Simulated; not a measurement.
# RuRh: a trial structure relaxed

The task: take a trial cell of RuRh to zero force and stress.

Method: DFT PBE, scalar-relativistic, plane waves, PAW.

1 further run of the same task is left out (it didn't finish).

## (1) The structure to begin with

The structure is cubic, space group Fm-3m (No. 225). The conventional cell has a = 4.909 Å, b = 4.909 Å, c = 4.909 Å, α = 90.00°, β = 90.00°, γ = 90.00°. Around Ru (site symmetry m-3m) lie 6 Rh at 2.45 Å. Rh (site symmetry m-3m) is surrounded by 6 Ru at 2.45 Å.

Coordinates:

```cif
data_structure
_symmetry_space_group_name_H-M 'Fm-3m'
_symmetry_Int_Tables_number 225
_cell_length_a 4.9087
_cell_length_b 4.9087
_cell_length_c 4.9087
_cell_angle_alpha 90.000
_cell_angle_beta 90.000
_cell_angle_gamma 90.000
_cell_volume 118.28
loop_
_atom_site_label
_atom_site_type_symbol
_atom_site_symmetry_multiplicity
_atom_site_Wyckoff_symbol
_atom_site_fract_x
_atom_site_fract_y
_atom_site_fract_z
_atom_site_occupancy
Ru1 Ru 4 a 0.00000 0.00000 0.00000 1
Rh1 Rh 4 b 0.50000 0.00000 0.00000 1
```

The cell is invented: species swapped into a database cell of SmBi (Fm-3m, No. 225), with Ru on the Sm sites and Rh on the Bi sites. Its size is a rough estimate.

## (2) Probe: one point on a coarse mesh

input.yaml reads:

```yaml
crystal:
  lattice:
    - [0.0, 2.45434493, 2.45434493]
    - [2.45434493, 0.0, 2.45434493]
    - [2.45434493, 2.45434493, 0.0]
  atoms:
    - { symbol: Ru, position: [0.0, 0.0, 0.0] }
    - { symbol: Rh, position: [0.5, 0.5, 0.5] }
basis:
  ecutwfc: 420
kpoints:
  mp_grid: { grid: [6, 6, 6] }
hamiltonian:
  xc: pbe
scf:
  occupations: { method: gaussian, width: 0.1 }
  lower_state_search: "off"
output:
  forces: true
  stress: true
  eigenvalues: true
```

The run is started by

```
dft run input.yaml --threads 1 --pin off --max-ram 2560MiB --backend cpu --events-out ev --progress --plain --runs-dir out
```

Output (excerpt; [...] marks lines left out):

```text
[...]
SCF converged after 6 iterations
Free energy (F): -12279.250408 eV
[...]
E sigma→0 (E₀):  -12279.231758 eV
Entropy (-TS):   -0.037300 eV (-18.650 meV/atom)
Fermi energy:    20.989561 eV
[...]
--- Forces (eV/Å), atoms counted from 1 ---
  atom   1  Ru    -0.00000000     0.00000000     0.00000000
  atom   2  Rh     0.00000000    -0.00000000    -0.00000000
[...]
--- Stress (GPa, compression-positive) ---
       21.765077       0.000000       0.000000
       -0.000000      21.765077      -0.000000
       -0.000000       0.000000      21.765077
  P = ⅓ Tr σ = 21.7651 GPa (217.651 kbar)
--- Band table (eV; the first three rows and the last of 16) ---
  k-point 0: bands = ["-57.8979", "-51.6016", "-25.8484", "-25.8484", "-25.8484", "-21.5916", "-21.5916", "-21.5916", "13.5401", "15.1178", "15.1178", "15.7899", "15.7899", "15.7899", "22.3321", "22.3321", "22.3321", "24.4529", "24.4529", "30.4249", "34.1564"]
[...]
```

Run time: 1.6 s. Hardware: 1 thread of AMD EPYC (Zen 3), shared host; peak memory 0.3 GiB.

The probe gives pressure 21.8 GPa, largest force 0.00 eV/Å, gap on this mesh none (metal). A guess like this is first relaxed loosely on the coarse mesh.

## (3) A loose first relaxation

Changes to input.yaml since step 2:

```diff
@@ -21 +21,6 @@
   eigenvalues: true
+relax:
+  adjacent_minimum: "off"
+  f_tol: 0.04
+  max_steps: 70
+  cell: { stress_tol: 0.4 }
```

The run is started by

```
dft run input.yaml --threads 1 --pin off --max-ram 2560MiB --backend cpu --events-out ev --progress --plain --runs-dir out
```

Output:

```text
Warning: RAYON_NUM_THREADS=1 ignored (pool sized by the plan → 1); use --threads N
Engine: dft, x86_64-unknown-linux-gnu
Pseudopotentials: kind: paw
Pseudopotential: Ru, paw, valence charge 16, recommended cutoff 420 eV (normal), Ru.paw
Pseudopotential: Rh, paw, valence charge 17, recommended cutoff 420 eV (normal), Rh.paw
Functional definition: PBE
  parameter kappa = 0.804
  parameter beta = 0.06672455060314922
  exchange = pbe_x(kappa = kappa, mu = beta*pi^2/3)
  correlation = pbe_c(beta = beta)
Crystal: 2 atoms, lattice volume = 29.569 Å³
Basis set: ecut = 420 eV, 561 PW (Γ), exchange–correlation on 48×48×48 points (8 copies of the dense FFT grid, shifted against one another)
Bands: 21, of which v1, the nominal top of the filled ones, is band 17 counted from 1 (16 counted from 0)
Symmetry: 48 space group operations
Space group: Fm-3m (ITA 225), of the structure as read, at distance tolerance 3.1e-5 Å
k-points: 16 of 216
Non-local potential: Ru, projectors of the file, l = 0: 3, l = 1: 2, l = 2: 2, l = 3: 1
Non-local potential: Rh, projectors of the file, l = 0: 3, l = 1: 2, l = 2: 2, l = 3: 1
PAW form: soft (Blöchl's): semilocal exchange-correlation on the pseudo side does not see the compensation charge
PAW one-centre angular grid: Ru, 590 points (default); XC on 64 Gauss nodes
PAW one-centre angular grid: Rh, 590 points (default); XC on 64 Gauss nodes
Initial density: superposition of atomic densities (neutral atoms: chi_scale 0, normalization atom), corrected by the library's trained network
Initial wavefunctions: pseudopotential atomic-orbital guess
Functional: x = pbe(κ = 0.804, μ = 0.2195149727645171), c = pbe(β = 0.06672455060314922)
SCF iter   1: F=—  HF=-12279.250449 eV  |F-HF|=—  |Δ(HF+E_count)|=         —  Δρ=1.01e-2  dr2=1.96e-2  ethr=1.77e-3  ⟨swp⟩=4.9  Hψ=1343  notcnv=0
preconditioner: auto → Kerker (q_TF=auto, 2.779 Å⁻¹)  [metal: Δε(μ)=0.075 eV  Ē_g=7.120 eV  σ=0.100 eV  W_gap=0.38  n_scr=14 (ndim 8)  ℏωp=28.2 eV  f_vac=0.000  D(μ)=7.26/eV (n_scr^D=168)]
SCF iter   2: F=—  HF=-12279.250586 eV  |F-HF|=—  |Δ(HF+E_count)|=   1.37e-4  Δρ=5.22e-3  dr2=4.99e-3  ethr=5.93e-5  ⟨swp⟩=1.2  Hψ=475  notcnv=0
SCF iter   3: F=—  HF=-12279.250392 eV  |F-HF|=—  |Δ(HF+E_count)|=   1.94e-4  Δρ=5.07e-4  dr2=3.49e-5  ethr=1.51e-5  ⟨swp⟩=1.3  Hψ=333  notcnv=0
SCF iter   4: F=—  HF=-12279.250407 eV  |F-HF|=—  |Δ(HF+E_count)|=   1.52e-5  Δρ=1.13e-4  dr2=3.66e-6  ethr=1.06e-7  ⟨swp⟩=2.2  Hψ=563  notcnv=0
SCF iter   5: F=—  HF=-12279.250408 eV  |F-HF|=—  |Δ(HF+E_count)|=   4.99e-7  Δρ=2.92e-5  dr2=1.93e-7  ethr=1.11e-8  ⟨swp⟩=1.5  Hψ=369  notcnv=0
SCF iter   6: F=-12279.250408 eV  HF=-12279.250408 eV  |F-HF|=1.30e-9  |Δ(HF+E_count)|=   3.46e-8  Δρ=7.27e-6  dr2=9.03e-9  ethr=3.03e-10  ⟨swp⟩=5.1  Hψ=1214  notcnv=0
SCF 1 converged in 6 iterations: F = -12279.250408 eV  dr2 = 9.03e-9
relax step   1: F+E_penalty+E_count = -12279.25040769 eV  Δ(F+E_penalty+E_count) = +0.000e0 eV  max|allowed force component| = 5.772e-29 eV/Å  Δτ_max = 0.0000 Å  P = +21.765 GPa  Ω = 29.569 Å³  (6 SCF iters, dr2 threshold 1.00e-7 eV, accepted)
Crystal: 2 atoms, lattice volume = 33.408 Å³
Basis set: ecut = 420 eV, 645 PW (Γ), exchange–correlation on 48×48×48 points (8 copies of the dense FFT grid, shifted against one another)
Initial density: handed on by an earlier stage of this run
Initial wavefunctions: those handed on with the density
iter 1 solved again at ethr=2.09e-4 eV; its pass at ethr=3.10e-3 eV (dr2=6.88e-2 eV) is discarded
SCF iter   1: F=—  HF=-12279.403258 eV  |F-HF|=—  |Δ(HF+E_count)|=         —  Δρ=1.19e-2  dr2=6.94e-2  ethr=2.09e-4  ⟨swp⟩=2.0  Hψ=1777  notcnv=0
preconditioner: auto → Kerker (q_TF=auto, 2.723 Å⁻¹)  [metal: Δε(μ)=0.014 eV  Ē_g=6.225 eV  σ=0.100 eV  W_gap=0.08  n_scr=14 (ndim 8)  ℏωp=26.5 eV  f_vac=0.000  D(μ)=8.91/eV (n_scr^D=168)]
SCF iter   2: F=—  HF=-12279.397380 eV  |F-HF|=—  |Δ(HF+E_count)|=   5.88e-3  Δρ=5.78e-3  dr2=1.66e-2  ethr=2.09e-4  ⟨swp⟩=1.0  Hψ=336  notcnv=0
SCF iter   3: F=—  HF=-12279.395771 eV  |F-HF|=—  |Δ(HF+E_count)|=   1.61e-3  Δρ=9.26e-4  dr2=2.26e-4  ethr=5.02e-5  ⟨swp⟩=1.2  Hψ=341  notcnv=0
SCF iter   4: F=—  HF=-12279.395766 eV  |F-HF|=—  |Δ(HF+E_count)|=   4.89e-6  Δρ=1.87e-4  dr2=1.17e-5  ethr=6.85e-7  ⟨swp⟩=2.2  Hψ=498  notcnv=0
SCF iter   5: F=—  HF=-12279.395764 eV  |F-HF|=—  |Δ(HF+E_count)|=   2.53e-6  Δρ=5.16e-5  dr2=8.36e-7  ethr=3.56e-8  ⟨swp⟩=2.3  Hψ=428  notcnv=0
SCF iter   6: F=-12279.395764 eV  HF=-12279.395764 eV  |F-HF|=1.04e-7  |Δ(HF+E_count)|=   1.97e-7  Δρ=2.08e-5  dr2=1.62e-7  ethr=6.06e-10  ⟨swp⟩=5.0  Hψ=1439  notcnv=0
SCF 2 converged in 6 iterations: F = -12279.395764 eV  dr2 = 1.62e-7
relax step   2: F+E_penalty+E_count = -12279.39576365 eV  Δ(F+E_penalty+E_count) = -1.454e-1 eV  max|allowed force component| = 1.578e-29 eV/Å  Δτ_max = 0.0000 Å  P = -6.196 GPa  Ω = 33.408 Å³  energy of the carried Pulay correction = -2.319e-3 eV  (6 SCF iters, dr2 threshold 2.00e-7 eV, accepted)
Crystal: 2 atoms, lattice volume = 32.474 Å³
Basis set: ecut = 420 eV, 609 PW (Γ), exchange–correlation on 48×48×48 points (8 copies of the dense FFT grid, shifted against one another)
iter 1 solved again at ethr=1.13e-5 eV; its pass at ethr=3.10e-3 eV (dr2=3.74e-3 eV) is discarded
SCF iter   1: F=—  HF=-12279.418442 eV  |F-HF|=—  |Δ(HF+E_count)|=         —  Δρ=2.77e-3  dr2=3.36e-3  ethr=1.13e-5  ⟨swp⟩=2.0  Hψ=1710  notcnv=0
preconditioner: auto → Kerker (q_TF=auto, 2.736 Å⁻¹)  [metal: Δε(μ)=0.053 eV  Ē_g=6.413 eV  σ=0.100 eV  W_gap=0.28  n_scr=14 (ndim 8)  ℏωp=26.9 eV  f_vac=0.000  D(μ)=7.96/eV (n_scr^D=168)]
SCF iter   2: F=—  HF=-12279.418062 eV  |F-HF|=—  |Δ(HF+E_count)|=   3.80e-4  Δρ=1.37e-3  dr2=8.17e-4  ethr=1.02e-5  ⟨swp⟩=1.0  Hψ=336  notcnv=0
SCF iter   3: F=—  HF=-12279.417958 eV  |F-HF|=—  |Δ(HF+E_count)|=   1.04e-4  Δρ=2.48e-4  dr2=1.39e-5  ethr=2.47e-6  ⟨swp⟩=2.1  Hψ=424  notcnv=0
SCF iter   4: F=—  HF=-12279.417960 eV  |F-HF|=—  |Δ(HF+E_count)|=   2.22e-6  Δρ=5.26e-5  dr2=1.01e-6  ethr=4.21e-8  ⟨swp⟩=2.3  Hψ=518  notcnv=0
iter 5 did not close the SCF: its close was put off for the readings that it lacked (scf_convergence_deferred on its scf_iter line)
SCF iter   5: F=-12279.417960 eV  HF=-12279.417960 eV  |F-HF|=1.47e-8  |Δ(HF+E_count)|=   4.67e-8  Δρ=1.37e-5  dr2=4.49e-8  ethr=3.06e-9  ⟨swp⟩=2.1  Hψ=454  notcnv=0
SCF iter   6: F=-12279.417960 eV  HF=-12279.417960 eV  |F-HF|=7.71e-10  |Δ(HF+E_count)|=   1.79e-8  Δρ=3.72e-6  dr2=4.36e-9  ethr=1.36e-10  ⟨swp⟩=1.9  Hψ=1127  notcnv=0
SCF 3 converged in 6 iterations: F = -12279.417960 eV  dr2 = 4.36e-9
relax step   3: F+E_penalty+E_count = -12279.41796032 eV  Δ(F+E_penalty+E_count) = -2.220e-2 eV  max|allowed force component| = 3.195e-29 eV/Å  Δτ_max = 0.0000 Å  P = -1.086 GPa  Ω = 32.474 Å³  energy of the carried Pulay correction = -1.781e-3 eV  (6 SCF iters, dr2 threshold 2.00e-7 eV, accepted)
Crystal: 2 atoms, lattice volume = 32.282 Å³
iter 1 solved again at ethr=3.61e-7 eV; its pass at ethr=3.10e-3 eV (dr2=1.19e-4 eV) is discarded
SCF iter   1: F=—  HF=-12279.418697 eV  |F-HF|=—  |Δ(HF+E_count)|=         —  Δρ=5.57e-4  dr2=1.38e-4  ethr=3.61e-7  ⟨swp⟩=2.0  Hψ=1677  notcnv=0
preconditioner: auto → Kerker (q_TF=auto, 2.738 Å⁻¹)  [metal: Δε(μ)=0.053 eV  Ē_g=6.458 eV  σ=0.100 eV  W_gap=0.28  n_scr=14 (ndim 8)  ℏωp=26.9 eV  f_vac=0.000  D(μ)=8.02/eV (n_scr^D=168)]
SCF iter   2: F=—  HF=-12279.418684 eV  |F-HF|=—  |Δ(HF+E_count)|=   1.28e-5  Δρ=2.71e-4  dr2=3.27e-5  ethr=3.61e-7  ⟨swp⟩=1.0  Hψ=336  notcnv=0
SCF iter   3: F=—  HF=-12279.418680 eV  |F-HF|=—  |Δ(HF+E_count)|=   3.97e-6  Δρ=4.78e-5  dr2=6.26e-7  ethr=9.91e-8  ⟨swp⟩=1.2  Hψ=341  notcnv=0
iter 4 did not close the SCF: its close was put off for the readings that it lacked (scf_convergence_deferred on its scf_iter line)
SCF iter   4: F=-12279.418680 eV  HF=-12279.418680 eV  |F-HF|=1.03e-9  |Δ(HF+E_count)|=   7.99e-8  Δρ=1.03e-5  dr2=3.39e-8  ethr=1.90e-9  ⟨swp⟩=2.1  Hψ=489  notcnv=0
iter 5 did not close the SCF: its close was put off for the readings that it lacked (scf_convergence_deferred on its scf_iter line)
SCF iter   5: F=-12279.418680 eV  HF=-12279.418680 eV  |F-HF|=1.89e-10  |Δ(HF+E_count)|=   4.08e-9  Δρ=2.67e-6  dr2=1.94e-9  ethr=1.03e-10  ⟨swp⟩=2.1  Hψ=506  notcnv=0
SCF iter   6: F=-12279.418680 eV  HF=-12279.418680 eV  |F-HF|=1.55e-10  |Δ(HF+E_count)|=  6.18e-10  Δρ=9.24e-7  dr2=2.81e-10  ethr=5.89e-12  ⟨swp⟩=1.9  Hψ=886  notcnv=0
SCF 4 converged in 6 iterations: F = -12279.418680 eV  dr2 = 2.81e-10
relax step   4: F+E_penalty+E_count = -12279.41868011 eV  Δ(F+E_penalty+E_count) = -7.198e-4 eV  max|allowed force component| = 4.930e-29 eV/Å  Δτ_max = 0.0000 Å  P = +0.078 GPa  Ω = 32.282 Å³  energy of the carried Pulay correction = -1.668e-3 eV  (6 SCF iters, dr2 threshold 2.00e-7 eV, accepted)
Initial wavefunctions: pseudopotential atomic-orbital guess (no wavefunctions were taken with the density)
iter 1 solved again at ethr=5.07e-8 eV; its pass at ethr=3.10e-3 eV (dr2=1.67e-5 eV) is discarded
SCF iter   1: F=—  HF=-12279.419340 eV  |F-HF|=—  |Δ(HF+E_count)|=         —  Δρ=8.20e-4  dr2=6.38e-6  ethr=5.07e-8  ⟨swp⟩=3.0  Hψ=2341  notcnv=0
preconditioner: auto → Kerker (q_TF=auto, 2.738 Å⁻¹)  [metal: Δε(μ)=0.053 eV  Ē_g=6.459 eV  σ=0.100 eV  W_gap=0.28  n_scr=14 (ndim 8)  ℏωp=26.9 eV  f_vac=0.000  D(μ)=8.05/eV (n_scr^D=168)]
SCF iter   2: F=—  HF=-12279.419846 eV  |F-HF|=—  |Δ(HF+E_count)|=   5.06e-4  Δρ=4.18e-4  dr2=1.66e-6  ethr=1.93e-8  ⟨swp⟩=1.0  Hψ=336  notcnv=0
SCF iter   3: F=—  HF=-12279.420019 eV  |F-HF|=—  |Δ(HF+E_count)|=   1.73e-4  Δρ=7.59e-6  dr2=7.59e-9  ethr=5.03e-9  ⟨swp⟩=2.5  Hψ=481  notcnv=0
iter 4 did not close the SCF: its close was put off for the readings that it lacked (scf_convergence_deferred on its scf_iter line)
SCF iter   4: F=-12279.420019 eV  HF=-12279.420019 eV  |F-HF|=2.20e-10  |Δ(HF+E_count)|=   9.11e-9  Δρ=1.77e-6  dr2=9.02e-10  ethr=2.30e-11  ⟨swp⟩=2.5  Hψ=580  notcnv=0
iter 5 did not close the SCF: its close was put off for the readings that it lacked (scf_convergence_deferred on its scf_iter line)
SCF iter   5: F=-12279.420019 eV  HF=-12279.420019 eV  |F-HF|=5.64e-11  |Δ(HF+E_count)|=  1.98e-10  Δρ=6.16e-7  dr2=1.33e-10  ethr=2.73e-12  ⟨swp⟩=2.4  Hψ=573  notcnv=0
SCF iter   6: F=-12279.420019 eV  HF=-12279.420019 eV  |F-HF|=1.82e-12  |Δ(HF+E_count)|=  1.64e-11  Δρ=1.32e-7  dr2=7.25e-12  ethr=1.00e-12  ⟨swp⟩=2.2  Hψ=998  notcnv=0
SCF 5 converged in 6 iterations: F = -12279.420019 eV  dr2 = 7.25e-12
relax step   5: F+E_penalty+E_count = -12279.42001897 eV  Δ(F+E_penalty+E_count) = -1.339e-3 eV  max|allowed force component| = 3.510e-29 eV/Å  Δτ_max = 0.0000 Å  P = +0.057 GPa  Ω = 32.282 Å³  stress off target by 5.69e-2 GPa  SCF on the basis re-selected at this cell (its energy is not comparable with the rows above)  (6 SCF iters)
basis re-selected at this cell: Δ(F+E_penalty+E_count) = -1.339e-3 eV, ΔP = -0.021 GPa vs the last step (what re-selecting the basis moved, of the pressure what is left beyond the Pulay correction that the steps carried, after the strain that the cell walked since its last selection, with what the two solves' SCF thresholds leave and, on support functions, any second-order correction that the steps lacked; it is no measure of the basis error at this ecutwfc). This SCF's stress stands 5.69e-2 GPa from its target on what of the cell is left free (relax.cell.stress_tol is 4.00e-1 GPa) and its largest allowed force component is 3.51e-29 eV/Å (relax.f_tol is 4.00e-2 eV/Å): within both
SCF converged after 6 iterations
Free energy (F): -12279.420019 eV
Harris-Foulkes:  -12279.420019 eV  (|F-HF|=1.82e-12)
Internal energy: -12279.379769 eV  (E = F + TS)
E sigma→0 (E₀):  -12279.399894 eV
Entropy (-TS):   -0.040250 eV (-20.125 meV/atom)
Fermi energy:    18.733829 eV
--- Per-component energies (eV) ---
  E_band       = -265.799863
  E_kinetic    = 1087.779523
  E_local      = -3366.808993  (includes V_loc(G=0)·N_el)
  E_nonlocal   = 702.772619
  E_hartree    = 1160.567365
  E_xc         = -410.235007
  E_vxc        = -514.750041  (∫ρ·V_xc dr)
  E_paw        = -7049.671118  (= ΣΔE_a)
  E_vpaw       = -495.928537  (= ΣTr[D̂ρ^β])
  E_aug_tail   = 0.000699  (compensation charges beyond the density's cutoff)
  E_ewald      = -4403.784857
  E_smearing   = -0.040250  (= −TS)
  E_closure    = 0.000000  (closes the sum)
  Σ components = -12279.420019   (vs F -12279.420019, Δ=0.00e0)
--- Forces (eV/Å), atoms counted from 1 ---
  atom   1  Ru    -0.00000000     0.00000000    -0.00000000
  atom   2  Rh     0.00000000    -0.00000000    -0.00000000
  max |Σ_I F_I| component: 6.44e-29 eV/Å
--- Stress (GPa, compression-positive) ---
        0.056867      -0.000000       0.000000
       -0.000000       0.056867      -0.000000
        0.000000      -0.000000       0.056867
  P = ⅓ Tr σ = 0.0569 GPa (0.569 kbar)
--- Band table (eV; the first three rows and the last of 16) ---
  k-point 0: bands = ["-59.9268", "-53.7508", "-27.8471", "-27.8471", "-27.8471", "-23.7333", "-23.7333", "-23.7333", "11.8329", "13.5348", "13.5348", "14.1846", "14.1846", "14.1846", "19.8889", "19.8889", "19.8889", "21.7365", "21.7365", "28.4152", "30.9485"]
  k-point 1: bands = ["-59.9258", "-53.7511", "-27.8483", "-27.8439", "-27.8439", "-23.7525", "-23.7439", "-23.7439", "12.4431", "13.8838", "13.8838", "14.2376", "14.5323", "14.5323", "19.4739", "19.5530", "19.5530", "20.7713", "20.7713", "27.9340", "29.5279"]
  k-point 2: bands = ["-59.9236", "-53.7519", "-27.8507", "-27.8373", "-27.8373", "-23.7904", "-23.7651", "-23.7651", "13.9516", "14.5010", "14.8778", "14.8778", "15.4764", "15.4764", "18.5172", "18.5172", "18.7868", "18.9107", "18.9107", "23.5450", "31.4651"]
  k-point 15: bands = ["-59.9218", "-53.7507", "-27.8971", "-27.8805", "-27.8471", "-23.7721", "-23.7387", "-23.7365", "13.6405", "14.4394", "14.8697", "15.4460", "15.6215", "17.2625", "18.2950", "18.4719", "18.9224", "19.4962", "20.8374", "23.1636", "25.0964"]
--- Relaxed structure (4 steps of the walk, 4 accepted, 1 SCFs on fresh bases) ---
  F+E_penalty+E_count = -12279.42001897 eV   max|allowed force component| = 3.510e-29 eV/Å   (the final SCF, on the basis selected at the relaxed cell)
  cell:  # Å, volume = 32.2821 Å³
    - [-6.369215041119487e-34, 2.5272256989839277, 2.5272256989839277]
    - [2.5272256989839277, 3.0057219446425764e-33, 2.5272256989839277]
    - [2.5272256989839277, 2.5272256989839277, -9.94145101180461e-34]
  atoms:
    - { symbol: Ru, position: [-5.721787107492602e-35, 3.26959263285136e-35, 8.500940845418843e-35] }
    - { symbol: Rh, position: [0.5, 0.5, 0.5] }
```

Wall time 7.9 s (1 thread of AMD EPYC (Zen 3), shared host); peak memory 0.32 GiB.

Step by step:

```csv
step,energy from step 1 (eV/cell),largest force component (eV/Å),pressure (GPa),volume (Å³)
1,0.0000,0.0000,21.77,29.57
2,-0.1454,0.0000,-6.20,33.41
3,-0.1676,0.0000,-1.09,32.47
4,-0.1683,0.0000,0.08,32.28
5,-0.1696,0.0000,0.06,32.28
```

Step 1 is the start. Step 5 repeats the geometry before it on a plane-wave basis chosen anew for that cell, so its energy need not be comparable with the rows above.

Lengths and angles in the start's conventional setting:

|  | before | after | change |
| --- | --- | --- | --- |
| a (Å) | 4.909 | 5.054 | +3.0 % |
| b (Å) | 4.909 | 5.054 | +3.0 % |
| c (Å) | 4.909 | 5.054 | +3.0 % |
| volume (Å³/atom) | 14.78 | 16.14 | +9.2 % |
| shortest distance (Å) | 2.454 | 2.527 | +3.0 % |
| space group (0.01 Å) | Fm-3m | Fm-3m | same |

The run keeps the 48 symmetry operations of the start, so it could not have lowered the symmetry.

## (4) Spin check on a coarse mesh

input.yaml reads:

```yaml
crystal:
  lattice:
    - [0.0, 2.527225699, 2.527225699]
    - [2.527225699, 0.0, 2.527225699]
    - [2.527225699, 2.527225699, 0.0]
  atoms:
    - { symbol: Ru, position: [0.0, 0.0, 0.0], spin: 1.0 }
    - { symbol: Rh, position: [0.5, 0.5, 0.5], spin: 1.0 }
basis:
  ecutwfc: 420
kpoints:
  mp_grid: { grid: [6, 6, 6] }
hamiltonian:
  xc: pbe
scf:
  occupations: { method: gaussian, width: 0.1 }
  lower_state_search: "off"
output:
  forces: true
  stress: true
  eigenvalues: true
  populations: true
magnetization:
  spin_polarized: true
```

The run is started by

```
dft run input.yaml --threads 1 --pin off --max-ram 2560MiB --backend cpu --events-out ev --progress --plain --runs-dir out
```

Output (excerpt; [...] marks lines left out):

```text
[...]
SCF converged after 18 iterations
Magnetization: 1.3830 μB (17.1915 up, 15.8085 down)
Absolute magnetization: 1.3893 μB (∫|ρ↑−ρ↓|, with the PAW one-centre terms)
Spin contamination: 0.0054 ħ² per cell (⟨S²⟩ above its minimum at these occupations)
Per-site moments (μB) at R_I (Å): [(0.8337992023381452, 1.0424806008375), (0.4033726743021925, 1.0424806008375)]
Free energy (F): -12279.457214 eV
[...]
E sigma→0 (E₀):  -12279.448819 eV
Entropy (-TS):   -0.016791 eV (-8.395 meV/atom)
Fermi energy:    18.791681 eV
[...]
--- Forces (eV/Å), atoms counted from 1 ---
  atom   1  Ru    -0.00000000     0.00000000     0.00000000
  atom   2  Rh     0.00000000    -0.00000000    -0.00000000
[...]
--- Stress (GPa, compression-positive) ---
        1.438431       0.000000      -0.000000
        0.000000       1.438431       0.000000
       -0.000000       0.000000       1.438431
  P = ⅓ Tr σ = 1.4384 GPa (14.384 kbar)
--- Band table (eV; the first three rows and the last of 32) ---
  k-point 0 ↑: bands = ["-60.0476", "-54.1045", "-27.9751", "-27.9751", "-27.9751", "-24.1013", "-24.1013", "-24.1013", "11.7510", "13.3737", "13.3737", "13.9771", "13.9771", "13.9771", "19.5890", "19.5890", "19.5890", "21.5202", "21.5202", "28.3859", "30.8368", "30.8368"]
[...]
--- Löwdin populations: 2 sites ---
  site symbol       q [e]    m [muB]
     0     Ru     15.9711     0.9550
     1     Rh     16.8797     0.4328
  spilling = 0.004522 (of n_electrons = 33.000000)
```

It took 5.4 s on 1 thread of AMD EPYC (Zen 3), shared host; peak memory 0.32 GiB.

Site by site:

```csv
atom,moment in the atom's sphere (μB),Löwdin electrons
Ru1,0.83,15.97
Rh2,0.40,16.88
```

The same cell is solved with trial moments on Rh and Ru. The largest site moment that stays is 0.83 μB and the cell's total 1.38 μB. The workflow keeps spin only above 0.25 μB on a site, so spin is kept from here on.

[end of part 1 of 2]
